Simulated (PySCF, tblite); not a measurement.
**C4H6SSeSi: geometry, infrared bands and NMR shifts**

Aim: predict the infrared bands and NMR shifts of C4H6SSeSi (`[SeH][SiH2]c1cccs1`).

The runs use tblite 0.8.0 and PySCF 2.14.0, with density-fitted response routines of our own; the level of theory stands in each step. All values are computed, except where a source is named. Atoms are numbered from 0 throughout.

**1. The starting structure**

13 atoms, charge 0, multiplicity 1; geometry from: force field or distance geometry start.

Bonds of the start (Å): Se0–Si1 2.28, Si1–C2 1.83, C2–C3 1.38, C3–C4 1.34, C4–C5 1.36, C5–S6 1.74, S6–C2 1.86, Se0–H7 1.56, Si1–H8 1.45, Si1–H9 1.48, C3–H10 1.11, C4–H11 1.12, C5–H12 1.08.

**2. Optimising the geometry with GFN2-xTB**

The job: settings as JSON, then the geometry in Å.

```
{"job": {"kind": "relax", "xc": "GFN2-xTB", "basis": "xTB"}, "charge": 0, "multiplicity": 1}
Se     3.045900     0.641500     0.693500
Si     1.799100    -1.099100    -0.104300
C      0.053400    -0.586400     0.054900
C     -0.477400     0.633200    -0.315900
C     -1.791900     0.825700    -0.119400
C     -2.534800    -0.186500     0.401800
S     -1.435800    -1.509200     0.692400
H      2.818900     1.930000    -0.151500
H      2.179100    -1.439300    -1.460000
H      2.036200    -2.236500     0.808900
H      0.187600     1.409000    -0.739200
H     -2.287600     1.788600    -0.396300
H     -3.597200    -0.170500     0.617300
```

Launch:

```console
$ OMP_NUM_THREADS=1 python probes_run.py task.json out
```

The driver reads the jobs from task.json and runs them one after another.

The program printed:

```text
step      E/eV     max force
  0    -537.30998    4.266
  1    -537.61472    2.080
  2    -537.72129    0.927
  3    -537.79864    0.627
  4    -537.82551    0.619
  5    -537.86619    0.581
  6    -537.88644    0.471
  7    -537.91372    0.393
  8    -537.92913    0.367
  9    -537.94412    0.390
 10    -537.95491    0.290
 11    -537.96407    0.254
 12    -537.97052    0.254
 13    -537.97780    0.245
 14    -537.98486    0.181
 15    -537.98896    0.155
 16    -537.99139    0.155
 17    -537.99320    0.136
 18    -537.99447    0.100
 19    -537.99558    0.096
 20    -537.99658    0.079
 21    -537.99778    0.107
 22    -537.99941    0.128
 23    -538.00122    0.101
 24    -538.00256    0.102
 25    -538.00335    0.072
 26    -538.00386    0.058
 27    -538.00428    0.055
 28    -538.00460    0.046
 29    -538.00481    0.048
 30    -538.00500    0.043
 31    -538.00527    0.051
 32    -538.00567    0.057
 33    -538.00621    0.073
 34    -538.00675    0.065
 35    -538.00716    0.050
 36    -538.00743    0.040
 37    -538.00764    0.039
 38    -538.00787    0.048
 39    -538.00812    0.042
 40    -538.00835    0.036
 41    -538.00854    0.035
 42    -538.00873    0.042
 43    -538.00890    0.041
 44    -538.00901    0.022
 45    -538.00907    0.017
 46    -538.00913    0.020
 47    -538.00921    0.031
 48    -538.00931    0.035
 49    -538.00941    0.029
 50    -538.00946    0.020
 51    -538.00950    0.021
 52    -538.00955    0.023
 53    -538.00962    0.035
 54    -538.00977    0.048
 55    -538.01004    0.056
 56    -538.01039    0.052
 57    -538.01076    0.048
 58    -538.01110    0.054
 59    -538.01135    0.055
 60    -538.01161    0.051
 61    -538.01196    0.045
 62    -538.01238    0.064
 63    -538.01136    0.174
 64    -538.01292    0.054
 65    -538.01317    0.044
 66    -538.01355    0.030
 67    -538.01361    0.030
 68    -538.01391    0.028
 69    -538.01401    0.025
 70    -538.01413    0.027
 71    -538.01420    0.032
 72    -538.01433    0.047
 73    -538.01456    0.061
 74    -538.01501    0.084
 75    -538.01572    0.102
 76    -538.01660    0.082
 77    -538.01732    0.063
 78    -538.01643    0.168
 79    -538.01784    0.049
 80    -538.01794    0.032
 81    -538.01812    0.022
 82    -538.01816    0.019
 83    -538.01823    0.020
 84    -538.01829    0.018
 85    -538.01838    0.021
 86    -538.01851    0.029
 87    -538.01865    0.034
 88    -538.01878    0.034
 89    -538.01887    0.038
 90    -538.01893    0.028
 91    -538.01901    0.039
 92    -538.01916    0.039
 93    -538.01855    0.237
 94    -538.01948    0.096
 95    -538.02026    0.024
 96    -538.02073    0.095
 97    -538.02108    0.101
 98    -538.02253    0.062
 99    -538.02278    0.196
100    -538.02479    0.104
101    -538.02579    0.188
102    -538.02707    0.082
103    -538.02913    0.059
104    -538.02681    0.346
105    -538.03013    0.053
106    -538.03052    0.057
107    -538.03113    0.078
108    -538.03156    0.085
109    -538.03220    0.073
110    -538.03283    0.066
111    -538.03330    0.058
112    -538.03372    0.100
113    -538.03430    0.048
114    -538.03464    0.032
115    -538.03486    0.026
116    -538.03499    0.023
117    -538.03509    0.020
118    -538.03520    0.023
119    -538.03533    0.028
120    -538.03544    0.023
121    -538.03553    0.024
122    -538.03561    0.025
123    -538.03571    0.030
124    -538.03582    0.030
125    -538.03602    0.029
126    -538.03626    0.040
127    -538.03650    0.064
128    -538.03605    0.111
129    -538.03678    0.041
130    -538.03689    0.038
131    -538.03723    0.028
132    -538.03734    0.028
133    -538.03759    0.044
134    -538.03767    0.041
135    -538.03777    0.031
136    -538.03787    0.026
137    -538.03812    0.042
138    -538.03855    0.059
139    -538.03920    0.062
140    -538.03980    0.067
141    -538.03985    0.068
142    -538.04070    0.038
143    -538.04111    0.039
144    -538.04153    0.071
145    -538.04180    0.045
146    -538.04195    0.044
147    -538.04218    0.049
148    -538.04231    0.027
149    -538.04242    0.018
150    -538.04248    0.010
151    -538.04250    0.012
152    -538.04251    0.008
```

Step by step: (not every step is listed)

```tsv
step	energy from step 0 (eV)	largest force (eV/Å)
0	0.0000	4.2658
1	-0.3047	2.0799
2	-0.4113	0.9273
3	-0.4887	0.6268
4	-0.5155	0.6186
5	-0.5562	0.5808
6	-0.5765	0.4706
7	-0.6037	0.3933
8	-0.6191	0.3666
21	-0.6878	0.1069
34	-0.6968	0.0647
47	-0.6992	0.0312
60	-0.7016	0.0515
73	-0.7046	0.0608
86	-0.7085	0.0287
99	-0.7128	0.1957
112	-0.7237	0.1002
125	-0.7260	0.0290
138	-0.7286	0.0589
147	-0.7322	0.0491
148	-0.7323	0.0266
149	-0.7324	0.0184
150	-0.7325	0.0103
151	-0.7325	0.0120
152	-0.7325	0.0082
```

Distances of close pairs at the start and the end, largest changes first:

```tsv
bond	before (Å)	after (Å)	change (Å)
C2–S6	1.864	1.736	-0.128
Se0–H7	1.557	1.434	-0.123
C3–C4	1.343	1.409	+0.066
C4–H11	1.118	1.075	-0.043
Si1–C2	1.826	1.868	+0.042
C3–H10	1.106	1.077	-0.029
C5–S6	1.744	1.716	-0.028
C2–C3	1.381	1.365	-0.015
```

The end geometry stands in the next job.

**3. Harmonic vibrations with GFN2-xTB**

The job: settings as JSON, then the geometry in Å.

```
{"job": {"kind": "ir", "xc": "GFN2-xTB", "basis": "xTB"}, "charge": 0, "multiplicity": 1}
Se     3.198421     0.662543    -0.411362
Si     1.760345    -1.089159    -0.081366
C      0.015410    -0.426216    -0.003423
C     -0.465801     0.823352    -0.270644
C     -1.862764     0.934474    -0.120763
C     -2.435310    -0.237179     0.258959
S     -1.280320    -1.493847     0.439672
H      2.693245     1.486118     0.648558
H      1.976282    -1.947859    -1.241195
H      2.111798    -1.751454     1.174405
H      0.168336     1.640579    -0.569943
H     -2.413694     1.842722    -0.287555
H     -3.470336    -0.443586     0.446929
```

The program printed:

```text
mode    cm-1     km/mol
  1      28.7      2.47
  2      78.9      2.58
  3     114.0     11.58
  4     143.6      3.58
  5     174.3      2.21
  6     360.0     29.87
  7     395.2      8.17
  8     427.1     36.97
  9     460.1     51.94
 10     528.1      1.83
 11     555.8     35.78
 12     595.0     58.00
 13     641.7     18.44
 14     696.8    517.36
 15     731.4      5.38
 16     747.9     13.69
 17     753.8    205.96
 18     820.5      2.64
 19     847.8     10.42
 20     853.0      0.41
 21     991.1     85.92
 22    1075.4      1.12
 23    1100.6      6.83
 24    1183.6     10.71
 25    1330.1      1.46
 26    1436.0     35.84
 27    1536.4     19.67
 28    2092.3    349.48
 29    2261.1    223.75
 30    2294.0    213.06
 31    3109.5     17.11
 32    3130.5     18.76
 33    3162.6      8.08
```

Which atoms move in the most intense modes:

```tsv
cm⁻¹	km/mol	atoms
460	51.9	H9 25 %, H8 24 %, C2 15 %, H7 11 %
595	58.0	H9 45 %, H7 39 %, H8 10 %
697	517.4	H8 44 %, H9 33 %
754	206.0	H8 48 %, H9 48 %
991	85.9	C2 59 %, C3 11 %
2092	349.5	H7 99 %
2261	223.8	H9 96 %
2294	213.1	H8 96 %
```

**4. NMR shieldings: PBE0/pcSseg-1**

Same as in step 3 but for these lines:

```diff
@@ -1,2 +1,2 @@
-{"job": {"kind": "ir", "xc": "GFN2-xTB", "basis": "xTB"}, "charge": 0, "multiplicity": 1}
+{"job": {"kind": "nmr", "xc": "PBE0", "basis": "pcSseg-1"}, "charge": 0, "multiplicity": 1}
 Se     3.198421     0.662543    -0.411362
```

Method: GIAO PBE0/pcSseg-1 NMR shielding, non-relativistic, gas phase.

The program printed:

```text
coarse grid: 55616 points
cycle   1  E = -3244.2150260860  dE =  8.332e-02  |g| = 7.210e-01  |ddm| = 3.766e+00
cycle   2  E = -3244.1955831511  dE =  1.944e-02  |g| = 5.464e-01  |ddm| = 8.746e-01
cycle   3  E = -3244.2372546648  dE = -4.167e-02  |g| = 2.572e-01  |ddm| = 7.947e-01
cycle   4  E = -3244.2559688138  dE = -1.871e-02  |g| = 5.033e-02  |ddm| = 3.457e-01
cycle   5  E = -3244.2564748240  dE = -5.060e-04  |g| = 1.456e-02  |ddm| = 6.034e-02
cycle   6  E = -3244.2565273131  dE = -5.249e-05  |g| = 3.494e-03  |ddm| = 1.641e-02
cycle   7  E = -3244.2565299909  dE = -2.678e-06  |g| = 9.379e-04  |ddm| = 4.028e-03
final grid: 113816 points
cycle   8  E = -3244.2565411608  dE =  2.768e-08  |g| = 1.066e-03  |ddm| = 2.641e-03
cycle   9  E = -3244.2565409945  dE =  1.663e-07  |g| = 1.356e-03  |ddm| = 2.348e-03
cycle  10  E = -3244.2565414394  dE = -4.449e-07  |g| = 1.596e-04  |ddm| = 1.246e-03
cycle  11  E = -3244.2565414462  dE = -6.805e-09  |g| = 2.515e-05  |ddm| = 1.896e-04
cycle  12  E = -3244.2565414464  dE = -1.546e-10  |g| = 9.341e-06  |ddm| = 3.846e-05
converged SCF energy = -3244.2565414464

GIAO shielding tensors (ppm)
atom      isotropic    diamagn.    paramagn.     s11        s22        s33       span
  0 Se    2266.829    3001.524    -734.696   2051.719   2112.712   2636.055    584.337
  1 Si     390.783     879.006    -488.223    334.784    405.530    432.033     97.249
  2 C       47.857     263.208    -215.351    -23.392     20.868    146.094    169.486
  3 C       43.888     250.900    -207.012    -42.550     26.860    147.355    189.906
  4 C       55.207     253.673    -198.466    -27.229     40.379    152.470    179.700
  5 C       42.867     261.868    -219.001    -49.343     37.726    140.217    189.560
  6 S      246.621    1057.234    -810.614     74.813    264.952    400.097    325.284
  7 H       31.536      31.604      -0.067     21.542     26.546     46.521     24.979
  8 H       26.271      27.465      -1.193     21.464     25.267     32.083     10.620
  9 H       25.994      27.623      -1.629     20.039     25.820     32.123     12.084
 10 H       23.987      32.936      -8.949     18.936     23.884     29.140     10.204
 11 H       24.348      30.678      -6.330     20.969     25.176     26.898      5.929
 12 H       24.023      30.571      -6.548     21.068     23.796     27.205      6.137
```

It took 35 s on 1 thread of Arm Neoverse V2, shared host; peak memory 0.87 GiB.

Shifts follow as δ = σ(reference) − σ, with reference shieldings (ppm) from runs at the same level and on the same kind of geometry: ¹H TMS 31.72, ¹³C TMS 186.9, ²⁹Si TMS 349.2, ⁷⁷Se Me2Se 1758, ³³S CS2 504. The references are single molecules in the gas phase. Atoms listed in one row are averaged.

```tsv
atoms	environment	σ (ppm)	δ (ppm)
C5	aromatic CH next to the ring sulfur	42.9	144.1
C3	aromatic CH	43.9	143.0
C2	substituted aromatic carbon next to the ring sulfur	47.9	139.1
C4	aromatic CH	55.2	131.7
H10	hydrogen on an aromatic CH	23.99	7.73
H12	hydrogen on an aromatic CH next to the ring sulfur	24.02	7.69
H11	hydrogen on an aromatic CH	24.35	7.37
H8, H9	hydrogen on a silicon bonded to C, Se	26.13	5.58
H7	hydrogen on a selenium bonded to Si	31.54	0.18
Se0	selenium bonded to Si, H	2267	-509
Si1	silicon bonded to C, Se, 2 H	390.8	-41.6
S6	aromatic ring sulfur	247	257
```

The run also stored atomic charges by several schemes (e):

```tsv
atoms	Mulliken	IAO	Hirshfeld	ESP fit
Se0	-0.43	-0.23	-0.09	-0.28
Si1	0.77	0.65	0.29	0.23
C2	-0.60	-0.45	-0.14	-0.22
C3	-0.02	-0.16	-0.07	0.04
C4	-0.05	-0.18	-0.07	-0.25
C5	-0.27	-0.31	-0.08	-0.25
S6	0.27	0.34	0.11	0.09
```

Mayer bond orders: Se0–Si1 0.96, Si1–C2 0.84, C2–C3 1.57, C3–C4 1.28, C4–C5 1.57, C5–S6 1.19, S6–C2 1.15.

Ring of atoms C2, C3, C4, C5, S6: NICS(0) -12.2, NICS(1) -11.7, NICS(1)zz -27.7 ppm (means of both faces).

Orbitals, density, ELF and potential are computed afterwards from the orbital file.

Frontier orbitals at PBE0/pcSseg-1, with the share of their density that lies nearest to each atom:

```tsv
orbital	energy (eV)	lies on
HOMO	-7.02	Se0 74 %; H7 9 %
LUMO	-0.97	C2, C5 about 21 % each; S6 19 %; C3 12 %
```

ELF in a plane through or near 8 of the atoms.

Values, 10 rows by 14 columns:
```
0.00 0.00 0.00 0.00 0.00 0.00 0.00 0.00 0.00 0.00 0.00 0.00 0.00 0.00
0.00 0.00 0.01 0.04 0.03 0.00 0.00 0.00 0.00 0.00 0.00 0.00 0.00 0.00
0.00 0.09 0.44 0.56 0.45 0.17 0.16 0.94 0.03 0.29 0.95 0.10 0.00 0.00
0.01 0.49 0.87 0.29 0.32 0.37 0.46 0.99 0.34 0.87 1.00 0.65 0.00 0.00
0.00 0.58 0.90 0.34 0.28 0.37 0.09 0.30 0.89 0.74 0.59 0.02 0.00 0.00
0.00 0.11 0.50 0.55 0.35 0.08 0.87 0.34 0.06 0.72 0.59 0.71 0.04 0.00
0.00 0.00 0.01 0.13 0.08 0.42 0.81 0.86 0.38 0.80 0.89 0.99 0.25 0.00
0.00 0.00 0.00 0.08 0.38 0.26 0.04 0.71 0.25 0.58 0.08 0.38 0.00 0.00
0.00 0.00 0.00 0.00 0.02 0.02 0.01 0.66 0.86 0.41 0.01 0.00 0.00 0.00
0.00 0.00 0.00 0.00 0.00 0.00 0.00 0.05 0.11 0.02 0.00 0.00 0.00 0.00
```
The map spans 12.0 Å across and 8.7 Å up, centred on the molecule. Atoms in the plane (x, y in Å): Se0 (-3.1, 1.2), Si1 (-1.9, -0.8), C2 (-0.1, -0.4), C3 (0.6, 0.8), C4 (2.0, 0.7), C5 (2.4, -0.6), H10 (0.1, 1.7), H11 (2.6, 1.5).

On the surface of density 0.002 e/bohr³ the electrostatic potential runs from -0.77 V near Se0 to 1.25 V near H9.

**5. Results**

```
                                                              quantity                             value
                             strongest single infrared mode (GFN2-xTB)              697 cm⁻¹, 517 km/mol
                                          zero-point energy (GFN2-xTB)                     49.5 kcal/mol
                                ¹³C shifts against TMS (PBE0/pcSseg-1)    144.1, 143.0, 139.1, 131.7 ppm
¹H shifts against TMS (PBE0/pcSseg-1, means over atoms taken as alike)  7.73, 7.69, 7.37, 5.58, 0.18 ppm
                             ⁷⁷Se shifts against Me2Se (PBE0/pcSseg-1)                          -509 ppm
                               ²⁹Si shifts against TMS (PBE0/pcSseg-1)                         -41.6 ppm
                                ³³S shifts against CS2 (PBE0/pcSseg-1)                           257 ppm
                                 surface potential, least and greatest                -0.77 V and 1.25 V
```

What this shows: Over 152 steps the energy fell by 0.733 eV; of the close pairs, C2–S6 changed most, 1.864 to 1.736 Å. No mode is imaginary among the 33: a minimum at this level. The strongest single mode, at 697 cm⁻¹, moves mainly H8 and H9. GFN2-xTB is a fitted tight-binding method: band positions and strengths are rough. Its intensities can rank the bands wrongly. At PBE0/pcSseg-1: The largest span, 584 ppm, is at Se0, where the paramagnetic term is -735 ppm. NICS(1)zz of -28 ppm above the planar ring from C2 marks a diatropic (aromatic) ring current. At PBE0/pcSseg-1, counted by nearest atom on the grid, the HOMO lies on Se0 74 %; H7 9 %, the LUMO on C2, C5 about 21 % each; S6 19 %. Spin-orbit coupling is left out, which matters for shieldings and couplings at and beside the heavy atoms.
